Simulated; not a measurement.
# Mg2GaOsC6N6: from a guess to a relaxed structure, part 2 of 4

Aim: relax a trial structure of Mg2GaOsC6N6 and see where it ends.

DFT PBE, scalar-relativistic, plane waves, PAW.

**3. Coarse relaxation**

Contents of input.yaml:

```yaml
crystal:
  lattice:
    - [0.0, 5.051, 5.051]
    - [5.051, 0.0, 5.051]
    - [5.051, 5.051, 0.0]
  atoms:
    - { symbol: Mg, position: [0.25, 0.25, 0.25] }
    - { symbol: Mg, position: [0.75, 0.75, 0.75] }
    - { symbol: Ga, position: [0.0, 0.0, 0.0] }
    - { symbol: Os, position: [0.5, 0.5, 0.5], spin: 1.0 }
    - { symbol: C, position: [0.81231439, 0.18768561, 0.18768561] }
    - { symbol: C, position: [0.18768561, 0.81231439, 0.18768561] }
    - { symbol: C, position: [0.18768561, 0.18768561, 0.81231439] }
    - { symbol: C, position: [0.18768561, 0.81231439, 0.81231439] }
    - { symbol: C, position: [0.81231439, 0.18768561, 0.81231439] }
    - { symbol: C, position: [0.81231439, 0.81231439, 0.18768561] }
    - { symbol: "N", position: [0.69649574, 0.30350426, 0.30350426] }
    - { symbol: "N", position: [0.30350426, 0.69649574, 0.30350426] }
    - { symbol: "N", position: [0.30350426, 0.30350426, 0.69649574] }
    - { symbol: "N", position: [0.30350426, 0.69649574, 0.69649574] }
    - { symbol: "N", position: [0.69649574, 0.30350426, 0.69649574] }
    - { symbol: "N", position: [0.69649574, 0.69649574, 0.30350426] }
basis:
  ecutwfc: 420
kpoints:
  mp_grid: { grid: [4, 4, 4] }
hamiltonian:
  xc: pbe
scf:
  occupations: { method: gaussian, width: 0.1 }
  lower_state_search: "off"
output:
  forces: true
  stress: true
  eigenvalues: true
  populations: true
magnetization:
  spin_polarized: true
relax:
  adjacent_minimum: "off"
  f_tol: 0.04
  max_steps: 70
  cell: { stress_tol: 0.4 }
```

Launch:

```bash
$ dft run input.yaml --threads 1 --pin off --max-ram 2560MiB --backend cpu --events-out ev --progress --plain --runs-dir out
```

Standard output:

```text
Warning: RAYON_NUM_THREADS=1 ignored (pool sized by the plan → 1); use --threads N
Engine: dft, x86_64-unknown-linux-gnu
Pseudopotentials: kind: paw
Pseudopotential: Mg, paw, valence charge 10, recommended cutoff 420 eV (normal), Mg.paw
Pseudopotential: Ga, paw, valence charge 13, recommended cutoff 420 eV (normal), Ga.paw
Pseudopotential: Os, paw, valence charge 16, recommended cutoff 420 eV (normal), Os.paw
Pseudopotential: C, paw, valence charge 4, recommended cutoff 420 eV (normal), C.paw
Pseudopotential: N, paw, valence charge 5, recommended cutoff 420 eV (normal), N.paw
Functional definition: PBE
  parameter kappa = 0.804
  parameter beta = 0.06672455060314922
  exchange = pbe_x(kappa = kappa, mu = beta*pi^2/3)
  correlation = pbe_c(beta = beta)
Crystal: 16 atoms, lattice volume = 257.728 Å³
Basis set: ecut = 420 eV, 5029 PW (Γ), exchange–correlation on 96×96×96 points (8 copies of the dense FFT grid, shifted against one another)
Bands: 68, of which v1, the nominal top of the filled ones, is band 52 counted from 1 (51 counted from 0)
Symmetry: 48 space group operations
Space group: Fm-3m (ITA 225), of the structure as read, at distance tolerance 6.4e-5 Å
Magnetic group: BNS 225.116 (UNI 1618), of the structure as read, at distance tolerance 6.4e-5 Å
k-points: 8 of 64
Non-local potential: Mg, projectors of the file, l = 0: 3, l = 1: 2, l = 2: 1
Non-local potential: Ga, projectors of the file, l = 0: 2, l = 1: 2, l = 2: 3, l = 3: 1
Non-local potential: Os, projectors of the file, l = 0: 3, l = 1: 2, l = 2: 2, l = 3: 1
Non-local potential: C, projectors of the file, l = 0: 2, l = 1: 2, l = 2: 1
Non-local potential: N, projectors of the file, l = 0: 2, l = 1: 2, l = 2: 1
PAW form: soft (Blöchl's): semilocal exchange-correlation on the pseudo side does not see the compensation charge
PAW one-centre angular grid: Mg, 110 points (default); XC on 64 Gauss nodes
PAW one-centre angular grid: Ga, 590 points (default); XC on 64 Gauss nodes
PAW one-centre angular grid: Os, 590 points (default); XC on 64 Gauss nodes
PAW one-centre angular grid: C, 110 points (default); XC on 64 Gauss nodes
PAW one-centre angular grid: N, 110 points (default); XC on 64 Gauss nodes
Starting moments: Σ|m| = 1 μB on 1 of 16 sites
Initial wavefunctions: pseudopotential atomic-orbital guess
Functional: x = pbe(κ = 0.804, μ = 0.2195149727645171), c = pbe(β = 0.06672455060314922)
SCF iter   1: F=—  HF=-22828.395475 eV  |F-HF|=—  |Δ(HF+E_count)|=         —  Δρ=6.97e-2 (↑6.97e-2 ↓6.05e-2)  dr2=8.55e1  dr2_m=2.92e-1  M=0.264 μB ∫|m|=0.445 μB  β_m=0.30  ethr=3.10e-3  ⟨swp⟩=6.5  Hψ=4811  notcnv=0  defer=1
preconditioner: auto → Kerker (q_TF=auto, 2.342 Å⁻¹)  [metal: Δε(μ)=0.114 eV  Ē_g=9.387 eV  σ=0.100 eV  W_gap=0.46  n_scr=58 (ndim 8)  ℏωp=17.5 eV  f_vac=0.020  D(μ)=11.87/eV (n_scr^D=112)]
spin=Collinear: Kerker preconditioning applied to the charge; magnetization (m = ρ↑ − ρ↓) channel mixes plain (no charge-response kernel on spin).
SCF iter   2: F=—  HF=-22819.082273 eV  |F-HF|=—  |Δ(HF+E_count)|=    9.31e0  Δρ=3.89e-2 (↑3.89e-2 ↓3.71e-2)  dr2=1.98e1  dr2_m=1.98e-1  M=0.048 μB ∫|m|=0.283 μB  β_m=0.30  ethr=3.10e-3  ⟨swp⟩=3.0  Hψ=2200  notcnv=0  defer=148
SCF iter   3: F=—  HF=-22815.476763 eV  |F-HF|=—  |Δ(HF+E_count)|=    3.61e0  Δρ=2.16e-2 (↑1.90e-2 ↓2.16e-2)  dr2=4.46e0  dr2_m=1.12e-1  M=0.068 μB ∫|m|=0.216 μB  β_m=0.30  ethr=3.10e-3  ⟨swp⟩=2.8  Hψ=2051  notcnv=0  defer=144
SCF iter   4: F=—  HF=-22813.944814 eV  |F-HF|=—  |Δ(HF+E_count)|=    1.53e0  Δρ=9.31e-3 (↑7.07e-3 ↓9.31e-3)  dr2=7.32e-1  dr2_m=6.05e-2  M=0.092 μB ∫|m|=0.191 μB  β_m=0.30  ethr=3.10e-3  ⟨swp⟩=2.9  Hψ=2190  notcnv=0  defer=146
SCF iter   5: F=—  HF=-22813.807343 eV  |F-HF|=—  |Δ(HF+E_count)|=   1.37e-1  Δρ=6.18e-3 (↑6.18e-3 ↓5.42e-3)  dr2=3.04e-1  dr2_m=3.25e-2  M=0.119 μB ∫|m|=0.188 μB  β_m=0.30  ethr=7.11e-4  ⟨swp⟩=2.4  Hψ=1523  notcnv=0  defer=146
SCF iter   6: F=—  HF=-22813.777017 eV  |F-HF|=—  |Δ(HF+E_count)|=   3.03e-2  Δρ=3.65e-3 (↑3.65e-3 ↓2.87e-3)  dr2=3.65e-2  dr2_m=1.78e-2  M=0.153 μB ∫|m|=0.196 μB  β_m=0.30  ethr=2.96e-4  ⟨swp⟩=2.4  Hψ=1614  notcnv=0  defer=146
SCF iter   7: F=—  HF=-22813.782465 eV  |F-HF|=—  |Δ(HF+E_count)|=   5.45e-3  Δρ=2.42e-3 (↑2.31e-3 ↓2.42e-3)  dr2=1.58e-2  dr2_m=9.87e-3  M=0.197 μB ∫|m|=0.222 μB  β_m=0.30  ethr=3.54e-5  ⟨swp⟩=1.0  Hψ=1264  notcnv=0  defer=146
Mixer restart at iter 7: flushing history
spin-set hold released at iteration 7 (site moments contracting): the magnetisation degrees of freedom join the quasi-Newton model from the next iteration; the mixer history was flushed
SCF iter   8: F=—  HF=-22813.786318 eV  |F-HF|=—  |Δ(HF+E_count)|=   3.85e-3  Δρ=1.83e-3 (↑1.74e-3 ↓1.83e-3)  dr2=1.10e-2  dr2_m=5.66e-3  M=0.254 μB ∫|m|=0.267 μB  β_m=0.65  ethr=1.53e-5  ⟨swp⟩=1.2  Hψ=938  notcnv=0  defer=146
SCF iter   9: F=—  HF=-22813.803545 eV  |F-HF|=—  |Δ(HF+E_count)|=   1.72e-2  Δρ=1.03e-3 (↑9.92e-4 ↓1.03e-3)  dr2=2.58e-3  dr2_m=2.07e-3  M=0.604 μB ∫|m|=0.605 μB  β_m=0.82  ethr=1.06e-5  ⟨swp⟩=2.0  Hψ=1389  notcnv=0  defer=146
SCF iter  10: F=—  HF=-22813.820758 eV  |F-HF|=—  |Δ(HF+E_count)|=   1.72e-2  Δρ=1.09e-3 (↑1.00e-3 ↓1.09e-3)  dr2=1.58e-3  dr2_m=2.47e-3  M=0.852 μB ∫|m|=0.853 μB  β_m=0.91  ethr=2.51e-6  ⟨swp⟩=2.0  Hψ=1573  notcnv=0  defer=146
SCF iter  11: F=—  HF=-22813.839974 eV  |F-HF|=—  |Δ(HF+E_count)|=   1.92e-2  Δρ=4.51e-4 (↑3.58e-4 ↓4.51e-4)  dr2=8.85e-4  dr2_m=3.41e-4  M=0.986 μB ∫|m|=0.989 μB  β_m=0.96  ethr=1.54e-6  ⟨swp⟩=2.9  Hψ=1820  notcnv=0  defer=141
SCF iter  12: F=—  HF=-22813.837965 eV  |F-HF|=—  |Δ(HF+E_count)|=   2.01e-3  Δρ=6.79e-4 (↑6.79e-4 ↓6.12e-4)  dr2=1.59e-4  dr2_m=9.75e-4  M=1.000 μB ∫|m|=1.007 μB  β_m=0.98  ethr=8.59e-7  ⟨swp⟩=2.9  Hψ=1971  notcnv=0  defer=147
SCF iter  13: F=—  HF=-22813.841319 eV  |F-HF|=—  |Δ(HF+E_count)|=   3.35e-3  Δρ=3.40e-4 (↑3.40e-4 ↓2.91e-4)  dr2=1.30e-4  dr2_m=2.15e-4  M=1.000 μB ∫|m|=1.006 μB  β_m=0.99  ethr=1.54e-7  ⟨swp⟩=2.6  Hψ=1731  notcnv=0  defer=147
SCF iter  14: F=—  HF=-22813.842122 eV  |F-HF|=—  |Δ(HF+E_count)|=   8.03e-4  Δρ=1.44e-4 (↑1.30e-4 ↓1.44e-4)  dr2=3.18e-5  dr2_m=3.85e-5  M=0.996 μB ∫|m|=1.000 μB  β_m=0.78  ethr=1.26e-7  ⟨swp⟩=2.9  Hψ=1695  notcnv=0  defer=147
SCF iter  15: F=—  HF=-22813.842034 eV  |F-HF|=—  |Δ(HF+E_count)|=   8.75e-5  Δρ=1.23e-4 (↑1.17e-4 ↓1.23e-4)  dr2=7.74e-6  dr2_m=3.27e-5  M=0.996 μB ∫|m|=1.000 μB  β_m=0.89  ethr=3.09e-8  ⟨swp⟩=2.0  Hψ=1863  notcnv=0  defer=151
SCF iter  16: F=—  HF=-22813.842144 eV  |F-HF|=—  |Δ(HF+E_count)|=   1.09e-4  Δρ=6.84e-5 (↑6.63e-5 ↓6.84e-5)  dr2=6.84e-7  dr2_m=1.06e-5  M=0.997 μB ∫|m|=1.001 μB  β_m=0.94  ethr=7.52e-9  ⟨swp⟩=2.2  Hψ=1548  notcnv=0  defer=151
SCF iter  17: F=—  HF=-22813.842193 eV  |F-HF|=—  |Δ(HF+E_count)|=   4.88e-5  Δρ=1.53e-5 (↑1.37e-5 ↓1.53e-5)  dr2=2.91e-7  dr2_m=4.72e-7  M=0.998 μB ∫|m|=1.002 μB  β_m=0.97  ethr=6.64e-10  ⟨swp⟩=3.1  Hψ=1978  notcnv=0  defer=151
SCF iter  18: F=—  HF=-22813.842194 eV  |F-HF|=—  |Δ(HF+E_count)|=   1.49e-6  Δρ=8.55e-6 (↑7.85e-6 ↓8.55e-6)  dr2=3.56e-8  dr2_m=1.54e-7  M=0.998 μB ∫|m|=1.002 μB  β_m=0.99  ethr=9.71e-11  ⟨swp⟩=10.6  Hψ=5809  notcnv=0
SCF iter  19: F=-22813.842195 eV  HF=-22813.842195 eV  |F-HF|=3.89e-9  |Δ(HF+E_count)|=   7.41e-7  Δρ=4.84e-7 (↑4.84e-7 ↓4.83e-7)  dr2=4.57e-9  dr2_m=2.23e-11  M=0.998 μB ∫|m|=1.003 μB  ethr=3.46e-11  ⟨swp⟩=5.6  Hψ=3635  notcnv=0
SCF 1 converged in 19 iterations: F = -22813.842195 eV  dr2 = 4.57e-9
relax step   1: F+E_penalty+E_count = -22813.84219474 eV  Δ(F+E_penalty+E_count) = +0.000e0 eV  max|allowed force component| = 3.597e0 eV/Å  Δτ_max = 0.0000 Å  P = +11.845 GPa  Ω = 257.728 Å³  (19 SCF iters, dr2 threshold 1.00e-7 eV, accepted)
[... from here on, the SCF cycles and remarks between the steps are left out ...]
relax step   2: F+E_penalty+E_count = -22815.94536088 eV  Δ(F+E_penalty+E_count) = -2.103e0 eV  max|allowed force component| = 1.456e0 eV/Å  Δτ_max = 0.0752 Å  P = +3.604 GPa  Ω = 279.556 Å³  energy of the carried Pulay correction = -4.580e-2 eV  (10 SCF iters, dr2 threshold 1.60e-6 eV, accepted)
relax step   3: F+E_penalty+E_count = -22816.27845224 eV  Δ(F+E_penalty+E_count) = -3.331e-1 eV  max|allowed force component| = 1.761e0 eV/Å  Δτ_max = 0.0582 Å  P = +1.682 GPa  Ω = 295.258 Å³  energy of the carried Pulay correction = -7.652e-2 eV  (11 SCF iters, dr2 threshold 1.60e-6 eV, accepted)
relax step   4: F+E_penalty+E_count = -22816.35139645 eV  Δ(F+E_penalty+E_count) = -7.294e-2 eV  max|allowed force component| = 5.773e-2 eV/Å  Δτ_max = 0.0142 Å  P = +0.017 GPa  Ω = 296.568 Å³  energy of the carried Pulay correction = -7.900e-2 eV  (10 SCF iters, dr2 threshold 1.60e-6 eV, accepted)
relax step   5: F+E_penalty+E_count = -22816.35172864 eV  Δ(F+E_penalty+E_count) = -3.322e-4 eV  max|allowed force component| = 4.364e-3 eV/Å  Δτ_max = 0.0023 Å  P = +0.023 GPa  Ω = 296.674 Å³  energy of the carried Pulay correction = -7.920e-2 eV  (8 SCF iters, dr2 threshold 2.08e-7 eV, accepted)
relax step   6: F+E_penalty+E_count = -22816.50655433 eV  Δ(F+E_penalty+E_count) = -1.548e-1 eV  max|allowed force component| = 1.430e-2 eV/Å  Δτ_max = 0.0000 Å  P = +0.704 GPa  Ω = 296.674 Å³  stress off target by 7.04e-1 GPa  SCF on the basis re-selected at this cell (its energy is not comparable with the rows above)  (10 SCF iters)
relax step   7: F+E_penalty+E_count = -22816.50807256 eV  Δ(F+E_penalty+E_count) = -1.518e-3 eV  max|allowed force component| = 2.591e-2 eV/Å  Δτ_max = 0.0033 Å  P = +0.079 GPa  Ω = 299.326 Å³  energy of the carried Pulay correction = -5.197e-3 eV  (7 SCF iters, dr2 threshold 1.24e-6 eV, accepted)
relax step   8: F+E_penalty+E_count = -22816.51354156 eV  Δ(F+E_penalty+E_count) = -5.469e-3 eV  max|allowed force component| = 2.599e-2 eV/Å  Δτ_max = 0.0000 Å  P = +0.086 GPa  Ω = 299.326 Å³  stress off target by 8.63e-2 GPa  SCF on the basis re-selected at this cell (its energy is not comparable with the rows above)  (6 SCF iters)
basis re-selected at this cell: Δ(F+E_penalty+E_count) = -5.469e-3 eV, ΔP = +0.007 GPa vs the last step (what re-selecting the basis moved, of the pressure what is left beyond the Pulay correction that the steps carried, after the strain that the cell walked since its last selection, with what the two solves' SCF thresholds leave and, on support functions, any second-order correction that the steps lacked; it is no measure of the basis error at this ecutwfc). This SCF's stress stands 8.63e-2 GPa from its target on what of the cell is left free (relax.cell.stress_tol is 4.00e-1 GPa) and its largest allowed force component is 2.60e-2 eV/Å (relax.f_tol is 4.00e-2 eV/Å): within both
SCF converged after 6 iterations
Magnetization: 0.9989 μB (51.9995 up, 51.0005 down)
Absolute magnetization: 1.0085 μB (∫|ρ↑−ρ↓|, with the PAW one-centre terms)
Spin contamination: 0.0015 ħ² per cell (⟨S²⟩ above its minimum at these occupations)
Per-site moments (μB) at R_I (Å): [(0.3188822944817403, 1.5630103033161227), (0.3188822944817399, 1.5630103033161222), (-0.0011209746885121048, 0.8834924422086962), (0.030313457432184117, 0.8228925381873903), (0.0027995040971421138, 0.48370486117663064), (0.00279950409714214, 0.48370486117663064), (0.0027995040971421164, 0.48370486117663103), (0.002799504097142105, 0.48370486117663064), (0.0027995040971421315, 0.48370486117663064), (0.0027995040971421034, 0.4837048611766303), (0.0035222599374553536, 0.48370486117663064), (0.003522259937455387, 0.48370486117663064), (0.0035222599374553467, 0.48370486117663103), (0.003522259937455357, 0.48370486117663064), (0.0035222599374554165, 0.48370486117663064), (0.0035222599374553484, 0.4837048611766303)]
Free energy (F): -22816.513542 eV
Harris-Foulkes:  -22816.513542 eV  (|F-HF|=1.22e-9)
Internal energy: -22816.500248 eV  (E = F + TS)
E sigma→0 (E₀):  -22816.506895 eV
Entropy (-TS):   -0.013294 eV (-0.831 meV/atom)
Fermi energy:    3.537941 eV
--- Per-component energies (eV) ---
  E_band       = -1593.309304
  E_kinetic    = 2109.393677
  E_local      = -12224.435943  (includes V_loc(G=0)·N_el)
  E_nonlocal   = 1077.569567
  E_hartree    = 4747.032762
  E_xc         = -1015.308978
  E_vxc        = -1194.958223  (∫ρ·V_xc dr)
  E_paw        = -12957.861899  (= ΣΔE_a)
  E_vpaw       = -854.944594  (= ΣTr[D̂ρ^β])
  E_aug_tail   = 0.000449  (compensation charges beyond the density's cutoff)
  E_ewald      = -4552.889884
  E_smearing   = -0.013294  (= −TS)
  E_closure    = 0.000000  (closes the sum)
  Σ components = -22816.513542   (vs F -22816.513542, Δ=0.00e0)
--- Forces (eV/Å), atoms counted from 1 ---
  atom   1  Mg    -0.00000000    -0.00000000    -0.00000000
  atom   2  Mg     0.00000000     0.00000000     0.00000000
  atom   3  Ga     0.00000000    -0.00000000     0.00000000
  atom   4  Os     0.00000000    -0.00000000     0.00000000
  atom   5  C      0.02599126    -0.00000000     0.00000000
  atom   6  C      0.00000000     0.02599126    -0.00000000
  atom   7  C      0.00000000     0.00000000     0.02599126
  atom   8  C     -0.02599126    -0.00000000    -0.00000000
  atom   9  C     -0.00000000    -0.02599126    -0.00000000
  atom  10  C     -0.00000000    -0.00000000    -0.02599126
  atom  11  N     -0.02502597     0.00000000     0.00000000
  atom  12  N      0.00000000    -0.02502597    -0.00000000
  atom  13  N      0.00000000     0.00000000    -0.02502597
  atom  14  N      0.02502597    -0.00000000     0.00000000
  atom  15  N     -0.00000000     0.02502597    -0.00000000
  atom  16  N     -0.00000000    -0.00000000     0.02502597
  max |Σ_I F_I| component: 3.47e-17 eV/Å
--- Stress (GPa, compression-positive) ---
        0.086264       0.000000      -0.000000
        0.000000       0.086264       0.000000
       -0.000000       0.000000       0.086264
  P = ⅓ Tr σ = 0.0863 GPa (0.863 kbar)
--- Band table (eV; the first three rows and the last of 16) ---
  k-point 0 ↑: bands = ["-82.9338", "-73.0751", "-73.0751", "-42.4381", "-42.4381", "-42.4381", "-39.8412", "-39.8412", "-39.8412", "-39.8412", "-39.8412", "-39.8412", "-15.5580", "-15.2265", "-15.2265", "-15.2056", "-15.2056", "-15.2056", "-11.5938", "-11.5938", "-11.4300", "-11.4300", "-11.4300", "-7.4693", "-5.9814", "-5.9814", "-5.4900", "-4.7324", "-4.7324", "-4.7324", "-2.8473", "-2.8473", "-2.8473", "-2.0228", "-2.0228", "-2.0228", "-1.3256", "-1.3256", "-1.3256", "-1.2307", "-1.2307", "-1.2307", "-0.6898", "-0.6898", "-0.6898", "-0.0415", "-0.0415", "1.8809", "1.8809", "1.8809", "2.1659", "2.9129", "6.3439", "6.3439", "6.3439", "6.5245", "6.5245", "6.5245", "7.3237", "7.3237", "7.3237", "7.4969", "7.4969", "7.4969", "7.6514", "7.9598", "7.9598", "7.9838"]
[... 3 lines left out ...]
--- Relaxed structure (6 steps of the walk, 6 accepted, 2 SCFs on fresh bases) ---
  F+E_penalty+E_count = -22816.51354156 eV   max|allowed force component| = 2.599e-2 eV/Å   (the final SCF, on the basis selected at the relaxed cell)
  cell:  # Å, volume = 299.3256 Å³
    - [8.15259458466744e-34, 5.309308706842952, 5.309308706842952]
    - [5.309308706842952, -2.7069157245102794e-34, 5.309308706842952]
    - [5.309308706842952, 5.309308706842952, 1.0477358742641558e-33]
  atoms:
    - { symbol: Mg, position: [0.25, 0.25, 0.25] }
    - { symbol: Mg, position: [0.7500000000000001, 0.7500000000000001, 0.7500000000000001] }
    - { symbol: Ga, position: [-3.575280624720173e-19, 1.9117354184713838e-19, -4.494255194301362e-20] }
    - { symbol: Os, position: [0.5, 0.5, 0.5] }
    - { symbol: C, position: [0.7982976713014077, 0.20170232869859228, 0.20170232869859228] }
    - { symbol: C, position: [0.20170232869859228, 0.7982976713014077, 0.20170232869859228] }
    - { symbol: C, position: [0.20170232869859225, 0.20170232869859225, 0.7982976713014077] }
    - { symbol: C, position: [0.20170232869859217, 0.7982976713014078, 0.7982976713014078] }
    - { symbol: C, position: [0.7982976713014078, 0.20170232869859217, 0.7982976713014078] }
    - { symbol: C, position: [0.7982976713014078, 0.7982976713014078, 0.20170232869859217] }
    - { symbol: N, position: [0.6878673017350891, 0.3121326982649109, 0.31213269826491086] }
    - { symbol: N, position: [0.3121326982649109, 0.6878673017350891, 0.31213269826491086] }
    - { symbol: N, position: [0.3121326982649109, 0.3121326982649109, 0.6878673017350891] }
    - { symbol: N, position: [0.31213269826491075, 0.6878673017350893, 0.6878673017350891] }
    - { symbol: N, position: [0.6878673017350893, 0.31213269826491075, 0.6878673017350891] }
    - { symbol: N, position: [0.6878673017350893, 0.6878673017350893, 0.31213269826491075] }
--- Löwdin populations: 16 sites ---
  site symbol       q [e]    m [muB]
     0     Mg      9.4953     0.4466
     1     Mg      9.4953     0.4466
     2     Ga     12.6583    -0.0011
     3     Os     15.0208     0.0552
     4      C      4.0846     0.0032
     5      C      4.0846     0.0032
     6      C      4.0846     0.0032
     7      C      4.0846     0.0032
     8      C      4.0846     0.0032
     9      C      4.0846     0.0032
    10      N      5.2022     0.0047
    11      N      5.2022     0.0047
    12      N      5.2022     0.0047
    13      N      5.2022     0.0047
    14      N      5.2022     0.0047
    15      N      5.2022     0.0047
  spilling = 0.005919 (of n_electrons = 103.000000)
```

Wall time 6.4 min (1 thread of Intel Xeon at 2.50GHz (Skylake/Cascade Lake), shared host); peak memory 0.88 GiB.

Step by step:

```
step  energy from step 1 (eV/cell)  largest force component (eV/Å)  pressure (GPa)  volume (Å³)
   1                        0.0000                          3.5973           11.85       257.73
   2                       -2.1032                          1.4560            3.60       279.56
   3                       -2.4363                          1.7607            1.68       295.26
   4                       -2.5092                          0.0577            0.02       296.57
   5                       -2.5095                          0.0044            0.02       296.67
   6                       -2.6644                          0.0143            0.70       296.67
   7                       -2.6659                          0.0259            0.08       299.33
   8                       -2.6713                          0.0260            0.09       299.33
```

Step 1 is the start. Steps 6, 8 each repeat the geometry before them on a plane-wave basis chosen anew, so the energy can jump there without any move.

|  | before | after | change |
| --- | --- | --- | --- |
| a (Å) | 7.143 | 7.508 | +5.1 % |
| b (Å) | 7.143 | 7.508 | +5.1 % |
| c (Å) | 7.143 | 7.508 | +5.1 % |
| volume (Å³/atom) | 16.11 | 18.71 | +16.1 % |
| shortest distance (Å) | 1.170 | 1.173 | +0.2 % |
| space group (0.01 Å) | Fm-3m | Fm-3m | same |

The run keeps the 48 symmetry operations of the start, so it could not have lowered the symmetry.

By site:

| atom | moment in the atom's sphere (μB) | Löwdin electrons |
| --- | --- | --- |
| Mg1 | 0.32 | 9.50 |
| Mg2 | 0.32 | 9.50 |
| Ga3 | 0.00 | 12.66 |
| Os4 | 0.03 | 15.02 |
| C5 | 0.00 | 4.08 |
| C6 | 0.00 | 4.08 |
| C7 | 0.00 | 4.08 |
| C8 | 0.00 | 4.08 |
| C9 | 0.00 | 4.08 |
| C10 | 0.00 | 4.08 |
| N11 | 0.00 | 5.20 |
| N12 | 0.00 | 5.20 |
| N13 | 0.00 | 5.20 |
| N14 | 0.00 | 5.20 |
| N15 | 0.00 | 5.20 |
| N16 | 0.00 | 5.20 |

The Löwdin counts miss 0.61 of the 103 electrons, which the atomic orbitals do not span, so they are no charges.

(Part 2 of 4 ends here.)
